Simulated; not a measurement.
# NaSb2: a trial structure relaxed

Aim: relax NaSb2 from this start, 3R molybdenite type (R3m, No. 160), and see where it ends.

Program: an electronic-structure code. Level of theory: DFT PBE, scalar-relativistic, plane waves, PAW. These are calculated values, not measurements.

### Step 1. The structure to begin with

It takes space group R3m (No. 160, trigonal). Conventional cell: a = 3.492 Å, b = 3.492 Å, c = 20.280 Å, α = 90.00°, β = 90.00°, γ = 120.00°. Na (site symmetry 3m) is surrounded by 6 Sb at 2.61 Å. Sb (site symmetry 3m) has 3 Na at 2.61 Å as nearest neighbours.

As a file:

```cif
data_structure
_symmetry_space_group_name_H-M 'R3m:H'
_symmetry_Int_Tables_number 160
_cell_length_a 3.4919
_cell_length_b 3.4919
_cell_length_c 20.2802
_cell_angle_alpha 90.000
_cell_angle_beta 90.000
_cell_angle_gamma 120.000
_cell_volume 214.16
loop_
_atom_site_label
_atom_site_type_symbol
_atom_site_symmetry_multiplicity
_atom_site_Wyckoff_symbol
_atom_site_fract_x
_atom_site_fract_y
_atom_site_fract_z
_atom_site_occupancy
Na1 Na 3 a 0.00000 0.00000 0.00000 1
Sb1 Sb 3 a 0.66667 0.33333 0.08173 1
Sb2 Sb 3 a 0.33333 0.66667 0.25157 1
```

### Step 2. Probe: one point at the start

File input.yaml:

```yaml
crystal:
  lattice:
    - [1.7459548284, 1.0080274901, 6.7600728215]
    - [-1.7459548284, 1.0080274901, 6.7600728215]
    - [0.0, -2.0160549803, 6.7600728215]
  atoms:
    - { symbol: Na, position: [0.0, 0.0, 0.0] }
    - { symbol: Sb, position: [0.7484, 0.7484, 0.7484] }
    - { symbol: Sb, position: [0.5849, 0.5849, 0.5849] }
basis:
  ecutwfc: 420
kpoints:
  mp_grid: { grid: [6, 6, 6] }
hamiltonian:
  xc: pbe
scf:
  occupations: { method: gaussian, width: 0.1 }
  lower_state_search: "off"
output:
  forces: true
  stress: true
  eigenvalues: true
```

Run with:

```sh
> dft run input.yaml --threads 1 --pin off --max-ram 2560MiB --backend cpu --events-out ev --progress --plain --runs-dir out
```

Output:

```text
[... 34 lines left out ...]
SCF 1 converged in 8 iterations: F = -14452.663401 eV  dr2 = 5.09e-8
SCF converged after 8 iterations
Free energy (F): -14452.663401 eV
Harris-Foulkes:  -14452.663401 eV  (|F-HF|=6.34e-9)
Internal energy: -14452.651518 eV  (E = F + TS)
E sigma→0 (E₀):  -14452.657459 eV
Entropy (-TS):   -0.011884 eV (-3.961 meV/atom)
Fermi energy:    9.873376 eV
--- Per-component energies (eV) ---
  E_band       = -501.096046
  E_kinetic    = 540.655038
  E_local      = -4558.659513  (includes V_loc(G=0)·N_el)
  E_nonlocal   = 840.461336
  E_hartree    = 1973.403615
  E_xc         = -318.357087
  E_vxc        = -245.900171  (∫ρ·V_xc dr)
  E_paw        = -9411.879953  (= ΣΔE_a)
  E_vpaw       = -1024.460001  (= ΣTr[D̂ρ^β])
  E_aug_tail   = -0.000041  (compensation charges beyond the density's cutoff)
  E_ewald      = -3518.274912
  E_smearing   = -0.011884  (= −TS)
  E_closure    = -0.000000  (closes the sum)
  Σ components = -14452.663401   (vs F -14452.663401, Δ=0.00e0)
--- Forces (eV/Å), atoms counted from 1 ---
  atom   1  Na     0.00000000     0.00000000    -0.01566668
  atom   2  Sb    -0.00000000    -0.00000000     3.39254471
  atom   3  Sb     0.00000000     0.00000000    -3.37686159
  max |Σ_I F_I| component: 1.64e-5 eV/Å
--- Stress (GPa, compression-positive) ---
       14.876588      -0.000000      -0.000000
       -0.000000      14.876588      -0.000000
       -0.000000      -0.000000      21.865186
  P = ⅓ Tr σ = 17.2061 GPa (172.061 kbar)
--- Band table (eV; the first three rows and the last of 32) ---
  k-point 0: bands = ["-42.6136", "-19.2340", "-19.2226", "-19.2226", "-19.2079", "-19.2079", "-19.1926", "-19.1926", "-19.1842", "-19.1835", "-19.1835", "-14.6492", "-14.5399", "-14.5399", "-1.8667", "-0.0880", "4.9445", "11.3452", "12.9035", "12.9035", "13.6866", "13.6866", "15.1953", "17.6680"]
  k-point 1: bands = ["-42.6125", "-19.2308", "-19.2214", "-19.2194", "-19.2130", "-19.2019", "-19.1951", "-19.1877", "-19.1853", "-19.1783", "-19.1757", "-14.6370", "-14.5673", "-14.5445", "-1.4322", "0.2701", "5.3989", "10.2997", "11.1985", "11.5649", "12.2471", "12.8361", "15.5902", "16.6519"]
  k-point 2: bands = ["-42.6103", "-19.2331", "-19.2258", "-19.2190", "-19.2175", "-19.1993", "-19.1962", "-19.1918", "-19.1644", "-19.1587", "-19.1574", "-14.6207", "-14.6126", "-14.5537", "-0.2500", "1.2533", "6.4365", "6.9572", "8.0276", "11.3192", "11.6591", "11.7088", "14.1766", "15.8357"]
  k-point 31: bands = ["-42.6136", "-19.2309", "-19.2240", "-19.2240", "-19.2069", "-19.2069", "-19.1938", "-19.1938", "-19.1873", "-19.1819", "-19.1819", "-14.6494", "-14.5400", "-14.5400", "-1.5103", "-0.7602", "7.1004", "7.8789", "12.7369", "12.7369", "13.9371", "13.9371", "17.2133", "18.7299"]
```

Wall time 4.7 s (1 thread of Arm Neoverse V2, shared host); peak memory 0.3 GiB.

Read-out: pressure 17.2 GPa, largest force 3.39 eV/Å, gap on this mesh none (metal). With stress or forces this large, a rough relaxation on a coarse mesh goes ahead of the careful one.

### Step 3. A loose first relaxation

Edit input.yaml of step 2 so:

```diff
@@ -22 +22,6 @@
   eigenvalues: true
+relax:
+  adjacent_minimum: "off"
+  f_tol: 0.04
+  max_steps: 70
+  cell: { stress_tol: 0.4 }
```

Run with:

```sh
> dft run input.yaml --threads 1 --pin off --max-ram 2560MiB --backend cpu --events-out ev --progress --plain --runs-dir out
```

Output:

```text
Warning: RAYON_NUM_THREADS=1 ignored (pool sized by the plan → 1); use --threads N
basis.fft_grid_basis auto: the FFT boxes are laid along the combinations [[1, 0, -1], [0, 1, -1], [0, 0, 1]] of the cell's own vectors, 3.492, 3.492 and 7.054 Å long. The dense box has 24×24×48 points. Along the cell's own vectors, as sized, it would have 48×48×48, 4.00 times as many. Of the 6 symmetry operations that the crystal satisfies within crystal.symmetry.tolerance (time reversal apart; of a slab, those that keep its plane) the dense box along the cell's own vectors carries 6, and the one as laid loses 4 of those. basis.fft_grid_basis: typed keeps the cell's own vectors: state it where this run's energies or levels are differenced outside the engine with another run's, or held beside a run that keeps those vectors.
Engine: dft, aarch64-unknown-linux-gnu
Pseudopotentials: kind: paw
Pseudopotential: Na, paw, valence charge 9, recommended cutoff 420 eV (normal), Na.paw
Pseudopotential: Sb, paw, valence charge 15, recommended cutoff 420 eV (normal), Sb.paw
Functional definition: PBE
  parameter kappa = 0.804
  parameter beta = 0.06672455060314922
  exchange = pbe_x(kappa = kappa, mu = beta*pi^2/3)
  correlation = pbe_c(beta = beta)
Crystal: 3 atoms, lattice volume = 71.385 Å³
Basis set: ecut = 420 eV, 1397 PW (Γ), FFT grids on a1−a3, a2−a3, a3, exchange–correlation on 48×48×96 points (8 copies of the dense FFT grid, shifted against one another)
Bands: 24, of which v1, the nominal top of the filled ones, is band 20 counted from 1 (19 counted from 0)
Symmetry: 6 space group operations
Space group: R3m (ITA 160), of the structure as read, at distance tolerance 4.1e-5 Å
k-points: 32 of 216 (time reversal used)
Non-local potential: Na, projectors of the file, l = 0: 3, l = 1: 2, l = 2: 1
Non-local potential: Sb, projectors of the file, l = 0: 2, l = 1: 2, l = 2: 2, l = 3: 2
PAW form: soft (Blöchl's): semilocal exchange-correlation on the pseudo side does not see the compensation charge
PAW one-centre angular grid: Na, 110 points (default); XC on 64 Gauss nodes
PAW one-centre angular grid: Sb, 590 points (default); XC on 64 Gauss nodes
Initial density: superposition of atomic densities (neutral atoms: chi_scale 0, normalization atom), corrected by the library's trained network
Initial wavefunctions: pseudopotential atomic-orbital guess
Functional: x = pbe(κ = 0.804, μ = 0.2195149727645171), c = pbe(β = 0.06672455060314922)
SCF iter   1: F=—  HF=-14452.669452 eV  |F-HF|=—  |Δ(HF+E_count)|=         —  Δρ=2.87e-3  dr2=1.58e-2  ethr=1.77e-3  ⟨swp⟩=6.5  Hψ=3576  notcnv=0
preconditioner: auto → Kerker (q_TF=auto, 2.467 Å⁻¹)  [metal: Δε(μ)=0.026 eV  Ē_g=8.161 eV  σ=0.100 eV  W_gap=0.15  n_scr=22 (ndim 8)  ℏωp=14.6 eV  f_vac=0.004  D(μ)=2.19/eV (n_scr^D=16)]
SCF iter   2: F=—  HF=-14452.665323 eV  |F-HF|=—  |Δ(HF+E_count)|=   4.13e-3  Δρ=2.09e-3  dr2=9.05e-3  ethr=4.06e-5  ⟨swp⟩=1.3  Hψ=1038  notcnv=0
SCF iter   3: F=—  HF=-14452.663753 eV  |F-HF|=—  |Δ(HF+E_count)|=   1.57e-3  Δρ=9.74e-4  dr2=9.53e-4  ethr=2.32e-5  ⟨swp⟩=2.8  Hψ=1245  notcnv=0
SCF iter   4: F=—  HF=-14452.663474 eV  |F-HF|=—  |Δ(HF+E_count)|=   2.79e-4  Δρ=5.67e-4  dr2=2.78e-4  ethr=2.44e-6  ⟨swp⟩=2.9  Hψ=1337  notcnv=0
SCF iter   5: F=—  HF=-14452.663438 eV  |F-HF|=—  |Δ(HF+E_count)|=   3.53e-5  Δρ=2.80e-4  dr2=7.46e-5  ethr=7.12e-7  ⟨swp⟩=2.0  Hψ=1324  notcnv=0
SCF iter   6: F=—  HF=-14452.663406 eV  |F-HF|=—  |Δ(HF+E_count)|=   3.21e-5  Δρ=1.46e-4  dr2=1.42e-5  ethr=1.91e-7  ⟨swp⟩=3.0  Hψ=1324  notcnv=0
SCF iter   7: F=—  HF=-14452.663401 eV  |F-HF|=—  |Δ(HF+E_count)|=   4.69e-6  Δρ=3.46e-5  dr2=1.13e-6  ethr=3.65e-8  ⟨swp⟩=2.0  Hψ=1353  notcnv=0
SCF iter   8: F=-14452.663401 eV  HF=-14452.663401 eV  |F-HF|=6.34e-9  |Δ(HF+E_count)|=   1.91e-7  Δρ=6.80e-6  dr2=5.09e-8  ethr=2.56e-10  ⟨swp⟩=6.3  Hψ=4162  notcnv=0
SCF 1 converged in 8 iterations: F = -14452.663401 eV  dr2 = 5.09e-8
relax step   1: F+E_penalty+E_count = -14452.66340123 eV  Δ(F+E_penalty+E_count) = +0.000e0 eV  max|allowed force component| = 3.393e0 eV/Å  Δτ_max = 0.0000 Å  P = +17.206 GPa  Ω = 71.385 Å³  (8 SCF iters, dr2 threshold 1.00e-7 eV, accepted)
Crystal: 3 atoms, lattice volume = 76.240 Å³
Basis set: ecut = 420 eV, 1463 PW (Γ), FFT grids on a1−a3, a2−a3, a3, exchange–correlation on 48×48×96 points (8 copies of the dense FFT grid, shifted against one another)
Initial density: handed on by an earlier stage of this run
Initial wavefunctions: those handed on with the density
iter 1 solved again at ethr=7.36e-5 eV; its pass at ethr=3.10e-3 eV (dr2=2.87e-2 eV) is discarded
SCF iter   1: F=—  HF=-14454.035931 eV  |F-HF|=—  |Δ(HF+E_count)|=         —  Δρ=7.57e-3  dr2=2.93e-2  ethr=7.36e-5  ⟨swp⟩=1.9  Hψ=4517  notcnv=0
preconditioner: auto → Kerker (q_TF=auto, 2.440 Å⁻¹)  [metal: Δε(μ)=0.049 eV  Ē_g=7.824 eV  σ=0.100 eV  W_gap=0.27  n_scr=22 (ndim 8)  ℏωp=14.1 eV  f_vac=0.000  D(μ)=2.30/eV (n_scr^D=16)]
SCF iter   2: F=—  HF=-14454.032843 eV  |F-HF|=—  |Δ(HF+E_count)|=   3.09e-3  Δρ=4.53e-3  dr2=1.38e-2  ethr=7.36e-5  ⟨swp⟩=1.0  Hψ=768  notcnv=0
SCF iter   3: F=—  HF=-14454.030818 eV  |F-HF|=—  |Δ(HF+E_count)|=   2.03e-3  Δρ=7.19e-4  dr2=1.27e-3  ethr=3.54e-5  ⟨swp⟩=1.9  Hψ=865  notcnv=0
SCF iter   4: F=—  HF=-14454.030693 eV  |F-HF|=—  |Δ(HF+E_count)|=   1.25e-4  Δρ=3.20e-4  dr2=2.50e-4  ethr=3.26e-6  ⟨swp⟩=1.8  Hψ=818  notcnv=0
SCF iter   5: F=—  HF=-14454.030668 eV  |F-HF|=—  |Δ(HF+E_count)|=   2.45e-5  Δρ=1.02e-4  dr2=2.12e-5  ethr=6.42e-7  ⟨swp⟩=2.0  Hψ=1040  notcnv=0
SCF iter   6: F=—  HF=-14454.030665 eV  |F-HF|=—  |Δ(HF+E_count)|=   3.11e-6  Δρ=4.05e-5  dr2=3.06e-6  ethr=5.44e-8  ⟨swp⟩=2.0  Hψ=1381  notcnv=0
SCF iter   7: F=—  HF=-14454.030665 eV  |F-HF|=—  |Δ(HF+E_count)|=   4.64e-7  Δρ=1.47e-5  dr2=3.07e-7  ethr=7.86e-9  ⟨swp⟩=3.0  Hψ=1384  notcnv=0
SCF iter   8: F=-14454.030665 eV  HF=-14454.030665 eV  |F-HF|=1.98e-10  |Δ(HF+E_count)|=   5.28e-8  Δρ=3.45e-6  dr2=8.82e-9  ethr=7.69e-10  ⟨swp⟩=5.9  Hψ=3014  notcnv=0
SCF 2 converged in 8 iterations: F = -14454.030665 eV  dr2 = 8.82e-9
relax step   2: F+E_penalty+E_count = -14454.03066466 eV  Δ(F+E_penalty+E_count) = -1.367e0 eV  max|allowed force component| = 1.946e0 eV/Å  Δτ_max = 0.1949 Å  P = +6.353 GPa  Ω = 76.240 Å³  energy of the carried Pulay correction = -8.831e-4 eV  (8 SCF iters, dr2 threshold 3.00e-7 eV, accepted)
Crystal: 3 atoms, lattice volume = 76.549 Å³
Basis set: ecut = 420 eV, 1487 PW (Γ), FFT grids on a1−a3, a2−a3, a3, exchange–correlation on 48×48×96 points (8 copies of the dense FFT grid, shifted against one another)
iter 1 solved again at ethr=1.08e-4 eV; its pass at ethr=3.10e-3 eV (dr2=4.22e-2 eV) is discarded
SCF iter   1: F=—  HF=-14454.727357 eV  |F-HF|=—  |Δ(HF+E_count)|=         —  Δρ=6.89e-3  dr2=4.27e-2  ethr=1.08e-4  ⟨swp⟩=1.2  Hψ=4697  notcnv=0
preconditioner: auto → Resta (q_TF=auto, 2.438 Å⁻¹)  ε∞=4.2  [insulator: Δε(μ)=0.130 eV  Ē_g=7.822 eV  σ=0.100 eV  W_gap=0.57  n_scr=22 (ndim 8)  ℏωp=14.1 eV  f_vac=0.000  D(μ)=2.62/eV (n_scr^D=22)  ε∞_Penn≈4.2]
SCF iter   2: F=—  HF=-14454.719675 eV  |F-HF|=—  |Δ(HF+E_count)|=   7.68e-3  Δρ=3.68e-3  dr2=6.20e-3  ethr=1.08e-4  ⟨swp⟩=2.0  Hψ=904  notcnv=0
SCF iter   3: F=—  HF=-14454.719198 eV  |F-HF|=—  |Δ(HF+E_count)|=   4.77e-4  Δρ=1.03e-3  dr2=6.93e-4  ethr=1.59e-5  ⟨swp⟩=1.8  Hψ=935  notcnv=0
SCF iter   4: F=—  HF=-14454.719266 eV  |F-HF|=—  |Δ(HF+E_count)|=   6.87e-5  Δρ=1.47e-4  dr2=2.36e-5  ethr=1.78e-6  ⟨swp⟩=2.5  Hψ=1207  notcnv=0
SCF iter   5: F=—  HF=-14454.719305 eV  |F-HF|=—  |Δ(HF+E_count)|=   3.88e-5  Δρ=4.31e-5  dr2=1.26e-6  ethr=6.06e-8  ⟨swp⟩=2.7  Hψ=1345  notcnv=0
SCF iter   6: F=—  HF=-14454.719306 eV  |F-HF|=—  |Δ(HF+E_count)|=   5.47e-7  Δρ=1.28e-5  dr2=3.76e-7  ethr=7.69e-10  ⟨swp⟩=7.0  Hψ=3796  notcnv=0
SCF iter   7: F=-14454.719306 eV  HF=-14454.719306 eV  |F-HF|=2.40e-9  |Δ(HF+E_count)|=   4.13e-8  Δρ=3.65e-6  dr2=1.39e-8  ethr=7.69e-10  ⟨swp⟩=4.5  Hψ=2373  notcnv=0
SCF 3 converged in 7 iterations: F = -14454.719306 eV  dr2 = 1.39e-8
relax step   3: F+E_penalty+E_count = -14454.71930571 eV  Δ(F+E_penalty+E_count) = -6.886e-1 eV  max|allowed force component| = 1.060e0 eV/Å  Δτ_max = 0.1947 Å  P = +3.483 GPa  Ω = 76.549 Å³  energy of the carried Pulay correction = -9.374e-4 eV  (7 SCF iters, dr2 threshold 3.00e-7 eV, accepted)
[... from here on, the SCF cycles and remarks between the steps are left out ...]
relax step   4: F+E_penalty+E_count = -14455.07036512 eV  Δ(F+E_penalty+E_count) = -3.511e-1 eV  max|allowed force component| = 8.746e-2 eV/Å  Δτ_max = 0.1825 Å  P = +3.065 GPa  Ω = 77.412 Å³  energy of the carried Pulay correction = -1.088e-3 eV  (7 SCF iters, dr2 threshold 3.00e-7 eV, accepted)
relax step   5: F+E_penalty+E_count = -14455.16214508 eV  Δ(F+E_penalty+E_count) = -9.178e-2 eV  max|allowed force component| = 6.789e-2 eV/Å  Δτ_max = 0.0092 Å  P = +0.478 GPa  Ω = 81.169 Å³  energy of the carried Pulay correction = -1.723e-3 eV  (7 SCF iters, dr2 threshold 3.00e-7 eV, accepted)
relax step   6: F+E_penalty+E_count = -14455.18287920 eV  Δ(F+E_penalty+E_count) = -2.073e-2 eV  max|allowed force component| = 5.199e-2 eV/Å  Δτ_max = 0.0191 Å  P = -0.572 GPa  Ω = 82.583 Å³  energy of the carried Pulay correction = -1.954e-3 eV  (6 SCF iters, dr2 threshold 3.00e-7 eV, accepted)
relax step   7: F+E_penalty+E_count = -14455.18504290 eV  Δ(F+E_penalty+E_count) = -2.164e-3 eV  max|allowed force component| = 2.146e-2 eV/Å  Δτ_max = 0.0078 Å  P = -0.294 GPa  Ω = 82.004 Å³  energy of the carried Pulay correction = -1.859e-3 eV  (5 SCF iters, dr2 threshold 3.00e-7 eV, accepted)
relax step   8: F+E_penalty+E_count = -14455.20901232 eV  Δ(F+E_penalty+E_count) = -2.397e-2 eV  max|allowed force component| = 2.063e-2 eV/Å  Δτ_max = 0.0000 Å  P = +0.242 GPa  Ω = 82.004 Å³  stress off target by 1.26e0 GPa  SCF on the basis re-selected at this cell (its energy is not comparable with the rows above)  (7 SCF iters)
relax step   9: F+E_penalty+E_count = -14455.21771180 eV  Δ(F+E_penalty+E_count) = -8.699e-3 eV  max|allowed force component| = 2.632e-2 eV/Å  Δτ_max = 0.0072 Å  P = +0.163 GPa  Ω = 82.068 Å³  energy of the carried Pulay correction = -1.820e-6 eV  (5 SCF iters, dr2 threshold 3.00e-7 eV, accepted)
relax step  10: F+E_penalty+E_count = -14455.21896143 eV  Δ(F+E_penalty+E_count) = -1.250e-3 eV  max|allowed force component| = 6.787e-3 eV/Å  Δτ_max = 0.0064 Å  P = +0.034 GPa  Ω = 82.445 Å³  energy of the carried Pulay correction = -5.673e-5 eV  (5 SCF iters, dr2 threshold 3.00e-7 eV, accepted)
iter 1 solved again at ethr=1.29e-7 eV; its pass at ethr=3.10e-3 eV (dr2=5.05e-5 eV) is discarded
SCF iter   1: F=—  HF=-14455.218738 eV  |F-HF|=—  |Δ(HF+E_count)|=         —  Δρ=1.81e-4  dr2=6.71e-7  ethr=1.29e-7  ⟨swp⟩=3.1  Hψ=5506  notcnv=0
preconditioner: auto → Kerker (q_TF=auto, 2.408 Å⁻¹)  [metal: Δε(μ)=0.089 eV  Ē_g=7.642 eV  σ=0.100 eV  W_gap=0.45  n_scr=24 (ndim 8)  ℏωp=13.6 eV  f_vac=0.000  D(μ)=2.44/eV (n_scr^D=18)]
SCF iter   2: F=—  HF=-14455.218929 eV  |F-HF|=—  |Δ(HF+E_count)|=   1.91e-4  Δρ=9.18e-5  dr2=1.83e-7  ethr=1.72e-9  ⟨swp⟩=2.0  Hψ=1018  notcnv=0
SCF iter   3: F=—  HF=-14455.218996 eV  |F-HF|=—  |Δ(HF+E_count)|=   6.66e-5  Δρ=2.68e-6  dr2=5.99e-9  ethr=4.70e-10  ⟨swp⟩=2.0  Hψ=1391  notcnv=0
SCF iter   4: F=-14455.218996 eV  HF=-14455.218996 eV  |F-HF|=4.14e-9  |Δ(HF+E_count)|=   3.35e-9  Δρ=1.33e-6  dr2=1.23e-9  ethr=4.92e-12  ⟨swp⟩=6.5  Hψ=3481  notcnv=0
SCF 11 converged in 4 iterations: F = -14455.218996 eV  dr2 = 1.23e-9
relax step  11: F+E_penalty+E_count = -14455.21899573 eV  Δ(F+E_penalty+E_count) = -3.430e-5 eV  max|allowed force component| = 6.786e-3 eV/Å  Δτ_max = 0.0000 Å  P = +0.033 GPa  Ω = 82.445 Å³  stress off target by 3.90e-2 GPa  SCF on the basis re-selected at this cell (its energy is not comparable with the rows above)  (4 SCF iters)
basis re-selected at this cell: Δ(F+E_penalty+E_count) = -3.430e-5 eV, ΔP = -0.001 GPa vs the last step (what re-selecting the basis moved, of the pressure what is left beyond the Pulay correction that the steps carried, after the strain that the cell walked since its last selection, with what the two solves' SCF thresholds leave and, on support functions, any second-order correction that the steps lacked; it is no measure of the basis error at this ecutwfc). This SCF's stress stands 3.90e-2 GPa from its target on what of the cell is left free (relax.cell.stress_tol is 4.00e-1 GPa) and its largest allowed force component is 6.79e-3 eV/Å (relax.f_tol is 4.00e-2 eV/Å): within both
SCF converged after 4 iterations
Free energy (F): -14455.218996 eV
Harris-Foulkes:  -14455.218996 eV  (|F-HF|=4.14e-9)
Internal energy: -14455.206804 eV  (E = F + TS)
E sigma→0 (E₀):  -14455.212900 eV
Entropy (-TS):   -0.012191 eV (-4.064 meV/atom)
Fermi energy:    8.615355 eV
--- Per-component energies (eV) ---
  E_band       = -558.247239
  E_kinetic    = 533.173857
  E_local      = -4507.736567  (includes V_loc(G=0)·N_el)
  E_nonlocal   = 838.102497
  E_hartree    = 1922.892588
  E_xc         = -315.494540
  E_vxc        = -242.042674  (∫ρ·V_xc dr)
  E_paw        = -9412.056870  (= ΣΔE_a)
  E_vpaw       = -1025.530433  (= ΣTr[D̂ρ^β])
  E_aug_tail   = -0.000030  (compensation charges beyond the density's cutoff)
  E_ewald      = -3514.087738
  E_smearing   = -0.012191  (= −TS)
  E_closure    = 0.000000  (closes the sum)
  Σ components = -14455.218996   (vs F -14455.218996, Δ=0.00e0)
--- Forces (eV/Å), atoms counted from 1 ---
  atom   1  Na    -0.00000000     0.00000000    -0.00013914
  atom   2  Sb     0.00000000    -0.00000000     0.00678518
  atom   3  Sb     0.00000000     0.00000000    -0.00664846
  max |Σ_I F_I| component: 2.42e-6 eV/Å
--- Stress (GPa, compression-positive) ---
        0.038966      -0.000000      -0.000000
       -0.000000       0.038966       0.000000
       -0.000000       0.000000       0.022034
  P = ⅓ Tr σ = 0.0333 GPa (0.333 kbar)
--- Band table (eV; the first three rows and the last of 32) ---
  k-point 0: bands = ["-44.1020", "-20.7541", "-20.7541", "-20.7523", "-20.7523", "-20.6874", "-20.6834", "-20.6750", "-20.6750", "-20.6523", "-20.6523", "-16.0110", "-16.0039", "-16.0039", "-3.5162", "-1.7841", "3.5669", "8.2741", "9.4393", "12.3920", "12.3920", "13.1692", "13.1692", "16.6795"]
  k-point 1: bands = ["-44.1008", "-20.7567", "-20.7531", "-20.7387", "-20.7367", "-20.6858", "-20.6811", "-20.6782", "-20.6692", "-20.6566", "-20.6524", "-16.0219", "-16.0080", "-16.0078", "-3.0494", "-1.3536", "4.0588", "8.3699", "9.4195", "9.9694", "10.6418", "11.2826", "12.5476", "15.4138"]
  k-point 2: bands = ["-44.0984", "-20.7649", "-20.7557", "-20.7080", "-20.7051", "-20.6980", "-20.6838", "-20.6825", "-20.6532", "-20.6506", "-20.6468", "-16.0577", "-16.0163", "-16.0015", "-1.7066", "-0.1847", "5.2496", "5.4228", "6.8890", "9.2535", "9.9869", "11.1651", "11.4212", "13.2045"]
  k-point 31: bands = ["-44.1020", "-20.7541", "-20.7541", "-20.7523", "-20.7523", "-20.6874", "-20.6834", "-20.6750", "-20.6750", "-20.6523", "-20.6523", "-16.0110", "-16.0039", "-16.0039", "-3.4825", "-1.8771", "4.2699", "6.1474", "12.3685", "12.3685", "12.4466", "13.2059", "13.2059", "14.9239"]
--- Relaxed structure (9 steps of the walk, 9 accepted, 2 SCFs on fresh bases) ---
  F+E_penalty+E_count = -14455.21899573 eV   max|allowed force component| = 6.786e-3 eV/Å   (the final SCF, on the basis selected at the relaxed cell)
  cell:  # Å, volume = 82.4455 Å³
    - [1.7010086617777311, 0.9820778087509774, 8.225518458129718]
    - [-1.7010086617777311, 0.9820778087509774, 8.225518458129718]
    - [-5.807370740385688e-17, -1.964155617562794, 8.225518458122455]
  atoms:
    - { symbol: Na, position: [0.00025403407357033964, 0.0002540340735703398, 0.0002540340735703397] }
    - { symbol: Sb, position: [0.7772402398782617, 0.7772402398782619, 0.777240239878262] }
    - { symbol: Sb, position: [0.5558057260481676, 0.5558057260481676, 0.5558057260481676] }
```

It took 49 s on 1 thread of Arm Neoverse V2, shared host; peak memory 0.33 GiB.

Relaxation path:

```
step  E - E(step 1) (eV/cell)  largest force component (eV/Å)  pressure (GPa)  volume (Å³)
   1                   0.0000                          3.3925           17.21        71.39
   2                  -1.3673                          1.9455            6.35        76.24
   3                  -2.0559                          1.0597            3.48        76.55
   4                  -2.4070                          0.0875            3.07        77.41
   5                  -2.4987                          0.0679            0.48        81.17
   6                  -2.5195                          0.0520           -0.57        82.58
   7                  -2.5216                          0.0215           -0.29        82.00
   8                  -2.5456                          0.0206            0.24        82.00
   9                  -2.5543                          0.0263            0.16        82.07
  10                  -2.5556                          0.0068            0.03        82.45
  11                  -2.5556                          0.0068            0.03        82.45
```

Step 1 is the start. Steps 8, 11 each repeat the geometry before them on a plane-wave basis chosen anew, so the energy can jump there without any move.

Lengths and angles in the start's conventional setting:

|  | before | after | change |
| --- | --- | --- | --- |
| a (Å) | 3.492 | 3.402 | -2.6 % |
| b (Å) | 3.492 | 3.402 | -2.6 % |
| c (Å) | 20.280 | 24.677 | +21.7 % |
| volume (Å³/atom) | 23.80 | 27.48 | +15.5 % |
| shortest distance (Å) | 2.610 | 3.357 | +28.6 % |
| space group (0.01 Å) | R3m | R3m | same |

Forces and stress were held to the start's 6 operations: a distortion of lower symmetry was not tested.

[end of part 1 of 2]
